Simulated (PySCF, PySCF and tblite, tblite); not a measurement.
**C₃H₆SSe: telling isomers apart by computed NMR**

Aim: see whether computed shieldings tell isomers of C₃H₆SSe apart.

Programs: PySCF 2.14.0 with density-fitted response routines of our own, and tblite 0.8.0. All values are computed, except where a source is named. Atoms count from 0 throughout.

### 1 The molecule as given

11 atoms, charge 0, multiplicity 1; geometry from: UFF geometry. This is the first candidate.

Bonds of the start (Å): C1–C2 1.51, C1–C4 1.54, C1–H6 1.11, C2–H7 1.10, C2–H8 1.12, C2–S3 1.81, C4–H10 1.11, C4–H9 1.11, S3–C4 1.82, Se0–C1 1.97, Se0–H5 1.53.

### 2 GFN2-xTB relaxation, isomer A, conformer 1

The job: settings as JSON, then the geometry in Å.

```
{"job": {"xc": "GFN2-xTB", "basis": "xTB", "kind": "relax"}, "charge": 0, "multiplicity": 1}
Se     1.999100     0.800700    -0.432000
C      0.045500     0.667600    -0.216900
C     -0.537200    -0.517100    -0.958600
S     -1.135900    -1.376800     0.514500
C     -0.349200     0.126200     1.165900
H      2.209700    -0.658900    -0.012500
H     -0.465100     1.620800    -0.451400
H      0.211900    -1.114700    -1.505900
H     -1.391700    -0.210100    -1.606600
H      0.512200    -0.115600     1.816600
H     -1.093800     0.780600     1.660900
```

On the command line:

```console
$ OMP_NUM_THREADS=1 python ens_run.py task.json out
```

The driver reads the study from task.json and runs its stages one after another.

Output:

```text
step      E/eV     max force
  0    -431.70371    1.570
  1    -431.78228    0.773
  2    -431.82135    0.503
  3    -431.84091    0.400
  4    -431.85935    0.478
  5    -431.87179    0.395
  6    -431.87835    0.159
  7    -431.88038    0.109
  8    -431.88150    0.127
  9    -431.88247    0.136
 10    -431.88366    0.120
 11    -431.88484    0.116
 12    -431.88600    0.107
 13    -431.88727    0.108
 14    -431.88870    0.114
 15    -431.88991    0.106
 16    -431.89056    0.084
 17    -431.89085    0.039
 18    -431.89085    0.039
 19    -431.89095    0.035
 20    -431.89123    0.028
 21    -431.89128    0.026
 22    -431.89138    0.025
 23    -431.89142    0.022
 24    -431.89147    0.022
 25    -431.89152    0.022
 26    -431.89159    0.028
 27    -431.89167    0.037
 28    -431.89180    0.043
 29    -431.89201    0.071
 30    -431.89235    0.097
 31    -431.89289    0.115
 32    -431.89375    0.124
 33    -431.89521    0.155
 34    -431.89793    0.220
 35    -431.90230    0.236
 36    -431.90529    0.400
 37    -431.90980    0.298
 38    -431.91501    0.156
 39    -431.91666    0.079
 40    -431.91780    0.101
 41    -431.91916    0.103
 42    -431.92077    0.112
 43    -431.92180    0.096
 44    -431.92222    0.073
 45    -431.92260    0.061
 46    -431.92289    0.053
 47    -431.92326    0.059
 48    -431.92352    0.061
 49    -431.92399    0.050
 50    -431.92435    0.048
 51    -431.92466    0.049
 52    -431.92484    0.032
 53    -431.92493    0.017
 54    -431.92497    0.012
 55    -431.92499    0.014
 56    -431.92501    0.016
 57    -431.92504    0.014
 58    -431.92508    0.013
 59    -431.92509    0.009
 60    -431.92510    0.006
 61    -431.92510    0.005
 62    -431.92511    0.006
 63    -431.92511    0.005
 64    -431.92512    0.005
 65    -431.92512    0.004
```

The energy fell by 0.221 eV, and the atoms moved 0.33 Å (root mean square).

**GFN2-xTB relaxation, isomer A, conformer 2**

The job: settings as JSON, then the geometry in Å.

```
{"job": {"xc": "GFN2-xTB", "basis": "xTB", "kind": "relax"}, "charge": 0, "multiplicity": 1}
Se     1.284300    -1.482900    -0.858100
C      0.231300    -0.308300     0.307500
C      0.221300     1.124400    -0.161900
S     -1.584100     1.187500    -0.461700
C     -1.262900    -0.507500     0.157700
H      2.575700    -0.799500    -0.419400
H      0.553700    -0.391500     1.375900
H      0.778700     1.294200    -1.106200
H      0.514700     1.837600     0.634300
H     -1.533800    -1.263300    -0.613300
H     -1.773500    -0.688100     1.119400
```

Output:

```text
step      E/eV     max force
  0    -431.67343    1.322
  1    -431.75484    0.806
  2    -431.79000    0.411
  3    -431.80135    0.348
  4    -431.81069    0.315
  5    -431.81959    0.295
  6    -431.82487    0.170
  7    -431.82635    0.066
  8    -431.82677    0.049
  9    -431.82710    0.061
 10    -431.82759    0.070
 11    -431.82820    0.093
 12    -431.82890    0.091
 13    -431.82963    0.066
 14    -431.83036    0.068
 15    -431.83104    0.074
 16    -431.83159    0.086
 17    -431.83198    0.060
 18    -431.83230    0.042
 19    -431.83266    0.056
 20    -431.83306    0.067
 21    -431.83346    0.070
 22    -431.83387    0.057
 23    -431.83437    0.072
 24    -431.83506    0.092
 25    -431.83598    0.092
 26    -431.83700    0.106
 27    -431.83800    0.107
 28    -431.83903    0.103
 29    -431.84045    0.133
 30    -431.84267    0.166
 31    -431.84569    0.171
 32    -431.84938    0.205
 33    -431.85108    0.253
 34    -431.85393    0.308
 35    -431.85719    0.153
 36    -431.85927    0.131
 37    -431.86621    0.128
 38    -431.86759    0.129
 39    -431.86949    0.131
 40    -431.87079    0.124
 41    -431.87184    0.100
 42    -431.87230    0.093
 43    -431.87258    0.035
 44    -431.87258    0.035
 45    -431.87263    0.024
 46    -431.87273    0.022
 47    -431.87277    0.023
 48    -431.87281    0.017
 49    -431.87283    0.014
 50    -431.87285    0.014
 51    -431.87288    0.020
 52    -431.87292    0.022
 53    -431.87295    0.013
 54    -431.87296    0.009
 55    -431.87297    0.009
 56    -431.87298    0.009
 57    -431.87299    0.010
 58    -431.87300    0.012
 59    -431.87301    0.010
 60    -431.87303    0.011
 61    -431.87304    0.012
 62    -431.87306    0.011
 63    -431.87308    0.010
 64    -431.87309    0.013
 65    -431.87311    0.015
 66    -431.87312    0.011
 67    -431.87313    0.008
 68    -431.87314    0.008
 69    -431.87315    0.010
 70    -431.87316    0.011
 71    -431.87317    0.010
 72    -431.87318    0.010
 73    -431.87319    0.009
 74    -431.87319    0.008
 75    -431.87320    0.007
 76    -431.87321    0.010
 77    -431.87322    0.010
 78    -431.87323    0.012
 79    -431.87324    0.010
 80    -431.87325    0.007
 81    -431.87325    0.005
 82    -431.87325    0.003
```

Gain 0.200 eV; displacement 0.31 Å root mean square.

### 3 Shieldings, isomer A, conformer 1: WP04/pcSseg-1 in cyclohexane

The job: settings as JSON, then the geometry in Å.

```
{"job": {"xc": "WP04", "basis": "pcSseg-1", "solvent": "cyclohexane", "kind": "nmr", "pop": true}, "charge": 0, "multiplicity": 1}
Se     1.937773     1.000662    -0.488182
C      0.022759     0.607015    -0.190588
C     -0.562793    -0.560479    -0.974433
S     -1.602921    -1.034298     0.458946
C     -0.358642     0.094878     1.192230
H      2.383698    -0.322986    -0.104026
H     -0.489976     1.542536    -0.425766
H      0.154349    -1.352295    -1.190597
H     -1.129060    -0.311618    -1.867991
H      0.425216    -0.483695     1.681191
H     -0.774978     0.822950     1.883252
```

Output:

```text
coarse grid: 44024 points
cycle   1  E = -2936.4538471172  dE = -5.243e-01  |g| = 5.198e-01  |ddm| = 3.220e+00
cycle   2  E = -2936.4425330698  dE =  1.131e-02  |g| = 4.660e-01  |ddm| = 9.804e-01
cycle   3  E = -2936.4891843258  dE = -4.665e-02  |g| = 1.795e-01  |ddm| = 5.798e-01
cycle   4  E = -2936.4968879265  dE = -7.704e-03  |g| = 6.430e-02  |ddm| = 2.307e-01
cycle   5  E = -2936.4977525810  dE = -8.647e-04  |g| = 7.436e-03  |ddm| = 6.745e-02
cycle   6  E = -2936.4977602762  dE = -7.695e-06  |g| = 2.197e-03  |ddm| = 7.012e-03
final grid: 90680 points
cycle   7  E = -2936.4977219624  dE =  1.439e-06  |g| = 3.309e-03  |ddm| = 4.843e-03
cycle   8  E = -2936.4977183416  dE =  3.621e-06  |g| = 5.058e-03  |ddm| = 6.605e-03
cycle   9  E = -2936.4977246677  dE = -6.326e-06  |g| = 1.923e-04  |ddm| = 3.969e-03
cycle  10  E = -2936.4977246743  dE = -6.569e-09  |g| = 2.032e-05  |ddm| = 2.116e-04
cycle  11  E = -2936.4977246744  dE = -8.504e-11  |g| = 9.369e-06  |ddm| = 2.407e-05
converged SCF energy = -2936.4977246744

GIAO shielding tensors (ppm)
atom      isotropic    diamagn.    paramagn.     s11        s22        s33       span
  0 Se    1403.069    3003.600   -1600.532    899.049   1291.252   2018.905   1119.856
  1 C      124.427     249.057    -124.631     89.121    133.495    150.664     61.543
  2 C      127.292     251.072    -123.779    108.070    110.318    163.489     55.418
  3 S      460.711    1058.740    -598.030    195.647    400.546    785.938    590.291
  4 C      127.212     251.046    -123.834    108.014    110.139    163.482     55.468
  5 H       29.886      30.844      -0.958     21.794     28.735     39.130     17.336
  6 H       28.002      30.745      -2.743     24.568     27.729     31.709      7.141
  7 H       28.435      31.027      -2.592     25.028     29.029     31.247      6.219
  8 H       28.726      29.680      -0.954     25.144     26.890     34.142      8.998
  9 H       28.447      31.050      -2.603     25.023     29.069     31.248      6.225
 10 H       28.720      29.684      -0.964     25.140     26.897     34.124      8.984
```

Wall time 13 s (1 thread of Arm Neoverse V2, shared host).

Key values: HOMO -7.65 eV, LUMO -1.87 eV; dipole 0.58 D.

### 4 Single-point energy, isomer A, conformer 1: r2SCAN/def2-TZVP in cyclohexane

Changed since step 3:

```diff
@@ -1,2 +1,2 @@
-{"job": {"xc": "WP04", "basis": "pcSseg-1", "solvent": "cyclohexane", "kind": "nmr", "pop": true}, "charge": 0, "multiplicity": 1}
+{"job": {"xc": "r2SCAN", "basis": "def2-TZVP", "solvent": "cyclohexane", "kind": "sp"}, "charge": 0, "multiplicity": 1}
 Se     1.937773     1.000662    -0.488182
```

Output:

```text
coarse grid: 44024 points
cycle   1  E = -2917.5662435586  dE = -4.642e-01  |g| = 3.954e-01  |ddm| = 2.741e+00
cycle   2  E = -2917.5446266988  dE =  2.162e-02  |g| = 4.646e-01  |ddm| = 7.085e-01
cycle   3  E = -2917.5871164423  dE = -4.249e-02  |g| = 1.490e-01  |ddm| = 4.545e-01
cycle   4  E = -2917.5930561256  dE = -5.940e-03  |g| = 2.509e-02  |ddm| = 1.635e-01
cycle   5  E = -2917.5931878136  dE = -1.317e-04  |g| = 9.406e-03  |ddm| = 2.881e-02
cycle   6  E = -2917.5932092819  dE = -2.147e-05  |g| = 1.839e-03  |ddm| = 8.645e-03
cycle   7  E = -2917.5932100456  dE = -7.637e-07  |g| = 7.024e-04  |ddm| = 2.689e-03
final grid: 90680 points
cycle   8  E = -2917.5929820478  dE = -1.283e-06  |g| = 2.132e-03  |ddm| = 6.392e-03
cycle   9  E = -2917.5929813241  dE =  7.237e-07  |g| = 2.679e-03  |ddm| = 3.593e-03
cycle  10  E = -2917.5929825061  dE = -1.182e-06  |g| = 5.933e-04  |ddm| = 2.507e-03
cycle  11  E = -2917.5929825933  dE = -8.720e-08  |g| = 8.966e-05  |ddm| = 5.459e-04
cycle  12  E = -2917.5929825951  dE = -1.834e-09  |g| = 3.300e-05  |ddm| = 9.701e-05
cycle  13  E = -2917.5929825954  dE = -2.651e-10  |g| = 7.028e-06  |ddm| = 2.570e-05
converged SCF energy = -2917.5929825954
```

It took 16 s on 1 thread of Arm Neoverse V2, shared host.

Key values: HOMO -5.53 eV, LUMO -0.70 eV; dipole 0.37 D.

### 5 Shieldings, isomer A, conformer 2: WP04/pcSseg-1 in cyclohexane

The job: settings as JSON, then the geometry in Å.

```
{"job": {"xc": "WP04", "basis": "pcSseg-1", "solvent": "cyclohexane", "kind": "nmr", "pop": false}, "charge": 0, "multiplicity": 1}
Se     1.401386    -1.533068    -0.672693
C      0.224299    -0.259408     0.306696
C      0.200316     1.171132    -0.215005
S     -1.606534     1.275464     0.078723
C     -1.262703    -0.524641     0.127488
H      2.625298    -0.953074    -0.168451
H      0.515798    -0.303008     1.357810
H      0.406783     1.252509    -1.281666
H      0.781375     1.902769     0.340865
H     -1.514558    -0.974704    -0.833849
H     -1.766036    -1.051301     0.934117
```

Output:

```text
coarse grid: 44024 points
cycle   1  E = -2936.4528678582  dE = -5.296e-01  |g| = 5.175e-01  |ddm| = 3.220e+00
cycle   2  E = -2936.4415843633  dE =  1.128e-02  |g| = 4.644e-01  |ddm| = 9.790e-01
cycle   3  E = -2936.4877294806  dE = -4.615e-02  |g| = 1.779e-01  |ddm| = 5.790e-01
cycle   4  E = -2936.4952113081  dE = -7.482e-03  |g| = 6.445e-02  |ddm| = 2.307e-01
cycle   5  E = -2936.4960972920  dE = -8.860e-04  |g| = 7.903e-03  |ddm| = 6.974e-02
cycle   6  E = -2936.4961067724  dE = -9.480e-06  |g| = 2.525e-03  |ddm| = 7.673e-03
final grid: 90680 points
cycle   7  E = -2936.4960946477  dE =  2.114e-06  |g| = 3.886e-03  |ddm| = 5.407e-03
cycle   8  E = -2936.4960893159  dE =  5.332e-06  |g| = 6.050e-03  |ddm| = 7.903e-03
cycle   9  E = -2936.4960983844  dE = -9.068e-06  |g| = 2.316e-04  |ddm| = 4.834e-03
cycle  10  E = -2936.4960983920  dE = -7.560e-09  |g| = 3.355e-05  |ddm| = 2.255e-04
cycle  11  E = -2936.4960983922  dE = -2.747e-10  |g| = 8.343e-06  |ddm| = 3.583e-05
converged SCF energy = -2936.4960983922

GIAO shielding tensors (ppm)
atom      isotropic    diamagn.    paramagn.     s11        s22        s33       span
  0 Se    1510.060    3004.133   -1494.073    844.790   1473.763   2211.625   1366.835
  1 C      127.181     248.439    -121.258     88.178    141.923    151.443     63.265
  2 C      127.979     250.871    -122.892    107.576    112.748    163.614     56.037
  3 S      436.862    1058.413    -621.551    161.548    358.446    790.593    629.045
  4 C      134.242     250.605    -116.362    114.470    122.136    166.121     51.651
  5 H       29.967      30.594      -0.627     21.257     26.848     41.796     20.539
  6 H       27.281      31.150      -3.869     22.567     27.708     31.568      9.000
  7 H       28.202      30.433      -2.232     24.968     28.526     31.111      6.143
  8 H       28.920      30.122      -1.202     25.368     27.117     34.277      8.909
  9 H       28.453      30.166      -1.713     25.006     28.745     31.608      6.603
 10 H       28.998      29.402      -0.405     25.280     26.759     34.954      9.674
```

It took 11 s on 1 thread of Arm Neoverse V2, shared host.

Key values: HOMO -7.63 eV, LUMO -2.09 eV; dipole 1.30 D.

### 6 Single-point energy, isomer A, conformer 2: r2SCAN/def2-TZVP in cyclohexane

Changed since step 5:

```diff
@@ -1,2 +1,2 @@
-{"job": {"xc": "WP04", "basis": "pcSseg-1", "solvent": "cyclohexane", "kind": "nmr", "pop": false}, "charge": 0, "multiplicity": 1}
+{"job": {"xc": "r2SCAN", "basis": "def2-TZVP", "solvent": "cyclohexane", "kind": "sp"}, "charge": 0, "multiplicity": 1}
 Se     1.401386    -1.533068    -0.672693
```

Output:

```text
coarse grid: 44024 points
cycle   1  E = -2917.5646892179  dE = -4.686e-01  |g| = 3.926e-01  |ddm| = 2.740e+00
cycle   2  E = -2917.5435326984  dE =  2.116e-02  |g| = 4.595e-01  |ddm| = 7.190e-01
cycle   3  E = -2917.5850923204  dE = -4.156e-02  |g| = 1.488e-01  |ddm| = 4.561e-01
cycle   4  E = -2917.5909622014  dE = -5.870e-03  |g| = 2.640e-02  |ddm| = 1.630e-01
cycle   5  E = -2917.5911117957  dE = -1.496e-04  |g| = 9.613e-03  |ddm| = 2.924e-02
cycle   6  E = -2917.5911342512  dE = -2.246e-05  |g| = 1.886e-03  |ddm| = 8.469e-03
cycle   7  E = -2917.5911349427  dE = -6.915e-07  |g| = 7.698e-04  |ddm| = 2.458e-03
final grid: 90680 points
cycle   8  E = -2917.5909408009  dE = -1.178e-06  |g| = 2.027e-03  |ddm| = 6.820e-03
cycle   9  E = -2917.5909399236  dE =  8.773e-07  |g| = 2.670e-03  |ddm| = 3.814e-03
cycle  10  E = -2917.5909413010  dE = -1.377e-06  |g| = 5.930e-04  |ddm| = 2.637e-03
cycle  11  E = -2917.5909413825  dE = -8.145e-08  |g| = 1.022e-04  |ddm| = 5.440e-04
cycle  12  E = -2917.5909413849  dE = -2.395e-09  |g| = 3.483e-05  |ddm| = 1.037e-04
cycle  13  E = -2917.5909413851  dE = -2.683e-10  |g| = 7.137e-06  |ddm| = 2.814e-05
converged SCF energy = -2917.5909413851
```

Run time: 16 s. Hardware: 1 thread of Arm Neoverse V2, shared host.

In short: HOMO -5.54 eV, LUMO -0.93 eV; dipole 1.31 D.

(Part 1 of 4 ends here.)
